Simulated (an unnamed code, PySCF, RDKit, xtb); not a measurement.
# BSi2NH8: ranking a sample of isomers

Which of a sample of isomers of BSi2NH8 is the most stable in the gas at 298.15 K, and what are its properties? The sample is small against all isomers, and the most stable one of this formula need not be in it.

The funnel: GFN2-xTB relaxations, single points with a density functional, relaxations at PBE0-D3(BJ)/def2-SVP, harmonic vibrations, and a last energy at a higher level. All values are calculated.

## Step 1: Candidates

Isomers were taken from a list of plausible structures; this is a sample, not all of them. That gives 4 candidates.

| label | SMILES | spin |
| --- | --- | --- |
| c732 | BN([SiH3])[SiH3] | singlet |
| c902 | B[SiH2]N[SiH3] | singlet |
| c942 | N[SiH2]B[SiH3] | singlet |
| c946 | B[Si@H](N)[SiH3] | singlet |

Candidates are built by distance geometry, with a force field where one applies, in up to four conformers (letters a to d).

**Question.** With final energies at CCSD(T)/def2-SVP + MP2/def2-TZVPP - MP2/def2-SVP, which structure will this search put lowest in free energy, and by what margin?

| quantity | value |
| --- | --- |
| lowest structure found | BN([SiH3])[SiH3], singlet, Cs |
| next finalist | B[SiH2]N[SiH3], singlet, 36.0 kcal/mol higher in G |
| share at equilibrium, among the finalists | 100.0 % |
| harmonic wavenumbers, lowest and highest (PBE0-D3(BJ)/def2-SVP) | 59 and 2635 cm⁻¹ |
| rotational constants, same geometry | 0.2226, 0.1012, 0.07316 cm⁻¹ |
| dipole moment (PBE0/def2-TZVPD) | 0.82 D |
| HOMO energy (PBE0/def2-TZVPD) | -8.42 eV |
| LUMO energy (PBE0/def2-TZVPD) | -0.71 eV |
| HOMO–LUMO gap (PBE0/def2-TZVPD) | 7.71 eV |
| lowest excitation (TD-PBE0/def2-SVPD) | 6.32 eV (f = 0.000) |
| strongest of the states computed, same level | 6.74 eV (f = 0.091) |
| lowest triplet excitation, same level, Tamm-Dancoff | 5.57 eV |
| vertical ionisation energy | 10.25 eV |
| vertical electron affinity | -0.80 eV (unbound: the value depends on the basis) |
| vertical triplet less singlet | +5.61 eV |

The search ends on `BN([SiH3])[SiH3]`. The margin of 36.0 kcal/mol over the next finalist is beyond the usual error of the last level; it says nothing of structures that weren't ranked. GFN2-xTB, HF/STO-3G, r2SCAN-D4/def2-SVP, PBE0-D3(BJ)/def2-SVP, HF/def2-SVP and MP2/def2-SVP already put its bonding pattern lowest among the structures in one piece. Lowest found is not proven lowest: the search is finite, and each finalist counts with one conformer. Only 4 drawn patterns were tried, so whole families of isomers are missing, and the result ranks this sample alone.
